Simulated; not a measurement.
# SiH4O2 (SMILES O[SiH2]O) at revPBE/def2-SVPD

What is the electronic atomisation energy of SiH4O2 at revPBE/def2-SVPD? 

The results are computed with an electronic-structure code.

38 further runs of the same task are left out: 38 set aside as unsound or not needed.

### Step 1. The structure to begin with

The species is SiH4O2 (7 atoms), meant as a singlet with charge 0. SMILES: `O[SiH2]O`. Geometry: relaxed at PBE0-D4/def2-TZVP. This is one conformer, not always the lowest.

Bond lengths: O1–Si2 1.642 Å, Si2–O3 1.642 Å, O1–H4 0.958 Å, Si2–H5 1.481 Å, Si2–H6 1.481 Å, O3–H7 0.958 Å. Angles: O1–Si2–O3 113.5°, O1–Si2–H5 111.5°, O1–Si2–H6 103.9°, O3–Si2–H5 103.9°, O3–Si2–H6 111.5°, Si2–O1–H4 117.7°, Si2–O3–H7 117.7°, H5–Si2–H6 112.9°.

### Step 2. A single-point energy at revPBE/def2-SVPD

Input file input.yaml:

```yaml
basis:
  gaussian:
    orbitals: def2-SVPD
crystal:
  periodic: [false, false, false]
  atoms:
    - symbol: O
      position_ang: [-1.385150, -0.243860, -0.354380]
    - symbol: Si
      position_ang: [0.051410, 0.422210, 0.079240]
    - symbol: O
      position_ang: [1.274030, -0.668570, 0.183160]
    - symbol: H
      position_ang: [-1.456660, -0.615580, -1.234790]
    - symbol: H
      position_ang: [0.526670, 1.393040, -0.933360]
    - symbol: H
      position_ang: [-0.229300, 1.048860, 1.391580]
    - symbol: H
      position_ang: [1.219010, -1.336090, 0.868560]
accuracy: high
hamiltonian:
  xc: {name: revPBE}
output:
  orbitals: {seedname: orbitals}
```

The run is started by

```bash
$ dft run input.yaml --threads 1 --pin off --max-ram 3480MiB --events-out events.jsonl --progress --plain --runs-dir runs
```

Standard output:

```text
Warning: RAYON_NUM_THREADS=1 ignored (pool sized by the plan → 1); use --threads N
Functional definition: revPBE
  name "revPBE"
  parameter kappa = 1.245
  parameter beta = 0.06672455060314922
  exchange = pbe_x(kappa = kappa, mu = beta*pi^2/3)
  correlation = pbe_c(beta = beta)
1993 factors; integrals over basis functions are off by at most 3.4e-9 eV
mean field evaluation 1: about -12020.2272 eV, gradient 7.8e1 eV
mean field evaluation 2: about -11968.8554 eV, gradient 1.7e2 eV
mean field evaluation 4: about -12030.7012 eV, gradient 2.9e0 eV
mean field evaluation 8: about -12030.7294 eV, gradient 7.7e-2 eV
mean field evaluation 16: about -12030.7294 eV, gradient 5.5e-6 eV
mean field -12030.72937461 eV, -442.1211497958 hartree, gradient 1.0e-8 eV, S^2 0.000000; 0 other end points of the search recorded, 0 dependent functions left out
reference -12030.72937955 eV, -442.1211499772 hartree; 17, 17 occupied and 85, 85 virtual orbitals, 1993 factors
Total energy: -12030.72937955 eV, -442.1211499772 hartree
```

It took 3.3 s on 1 thread of Intel Xeon 6975P-C (Granite Rapids), shared host; peak memory 0.27 GiB.

### Step 3. The H atom at the same level

Input file run.yaml:

```yaml
crystal:
  periodic: [false, false, false]
  atoms:
    - symbol: H
      position_ang: [0.000000, 0.000000, 0.000000]
basis:
  gaussian: {orbitals: def2-SVPD}
magnetization: {spin_polarized: true, initial_magnetization: 1}
hamiltonian: {xc: {name: revPBE}}
accuracy: high
```

Run the same way, it converges to -0.50319 Eh (log not shown).

### Step 4. The O atom

Input file molecule.yaml:

```yaml
basis:
  gaussian:
    orbitals: def2-SVPD
crystal:
  periodic: [false, false, false]
  atoms:
    - symbol: O
      position_ang: [0.000000, 0.000000, 0.000000]
magnetization:
  spin_polarized: true
  initial_magnetization: 2
hamiltonian:
  xc: {name: revPBE}
accuracy: high
```

The run is started by

```bash
$ dft run molecule.yaml --threads 1 --pin off --max-ram 3480MiB --events-out events.jsonl --progress --plain --runs-dir runs
```

Standard output, shortened:

```text
Warning: RAYON_NUM_THREADS=1 ignored (pool sized by the plan → 1); use --threads N
[... 6 set-up lines as earlier in the session ...]
191 factors; integrals over basis functions are off by at most 1.9e-9 eV
mean field evaluation 1: about -2040.2123 eV, gradient 8.0e0 eV
mean field evaluation 2: about -2040.1855 eV, gradient 8.2e0 eV
mean field evaluation 4: about -2040.4704 eV, gradient 1.0e-2 eV
mean field evaluation 8: about -2040.4704 eV, gradient 8.1e-5 eV
mean field evaluation 16: about -2040.4691 eV, gradient 1.8e-1 eV
mean field evaluation 32: about -2040.4704 eV, gradient 9.6e-4 eV
mean field -2040.47041803 eV, -74.9859047819 hartree, gradient 9.3e-9 eV, S^2 2.003239; 2 other end points of the search recorded, 0 dependent functions left out
reference -2040.47042121 eV, -74.9859048988 hartree; 5, 3 occupied and 18, 20 virtual orbitals, 191 factors
Total energy: -2040.47042121 eV, -74.9859048988 hartree
```

Run time: 0.32 s. Hardware: 1 thread of Intel Xeon 6975P-C (Granite Rapids), shared host.

### Step 5. The Si atom, same level

Input file molecule.yaml:

```yaml
crystal:
  periodic: [false, false, false]
  atoms:
    - {symbol: Si, position_ang: [0.000000, 0.000000, 0.000000]}
basis:
  gaussian:
    orbitals: def2-SVPD
total_charge: 0
magnetization:
  spin_polarized: true
  initial_magnetization: 2
hamiltonian:
  xc: {name: revPBE}
accuracy: high
```

The run is started by

```bash
$ dft run molecule.yaml --threads 1 --pin off --max-ram 3480MiB --events-out events.jsonl --progress --plain --runs-dir runs
```

Standard output, shortened:

```text
Warning: RAYON_NUM_THREADS=1 ignored (pool sized by the plan → 1); use --threads N
[... 6 set-up lines as earlier in the session ...]
196 factors; integrals over basis functions are off by at most 2.6e-9 eV
mean field evaluation 1: about -7869.9506 eV, gradient 2.2e0 eV
mean field evaluation 2: about -7870.0141 eV, gradient 8.0e-1 eV
mean field evaluation 4: about -7870.0190 eV, gradient 2.0e-1 eV
mean field evaluation 8: about -7870.0193 eV, gradient 8.6e-5 eV
mean field evaluation 16: about -7869.8949 eV, gradient 2.9e0 eV
mean field evaluation 32: about -7870.0193 eV, gradient 1.0e-8 eV
mean field -7870.01931053 eV, -289.2178751714 hartree, gradient 1.0e-8 eV, S^2 2.004419; 1 other end points of the search recorded, 0 dependent functions left out
reference -7870.01931317 eV, -289.2178752683 hartree; 8, 6 occupied and 16, 18 virtual orbitals, 196 factors
Total energy: -7870.01931317 eV, -289.2178752683 hartree
```

Wall time 0.56 s (1 thread of Intel Xeon 6975P-C (Granite Rapids), shared host).

### Step 6. Results

Level: revPBE/def2-SVPD.

| quantity | value |
| --- | --- |
| molecule: total energy | -442.12115 Eh |
| molecule: HOMO energy | -7.43 eV |
| molecule: LUMO energy | -0.69 eV |
| molecule: HOMO–LUMO gap | 6.74 eV |
| H atom: total energy | -0.50319 Eh |
| H atom: ⟨S²⟩ | 0.750 |
| O atom: total energy | -74.98590 Eh |
| O atom: ⟨S²⟩ | 2.003 |
| Si atom: total energy | -289.21788 Eh |
| Si atom: ⟨S²⟩ | 2.004 |
| electronic atomisation energy | 24.999 eV |

**Reading.** Taking the molecule apart into free atoms costs 25.00 eV (576 kcal/mol), before zero-point energy and without spin-orbit coupling.
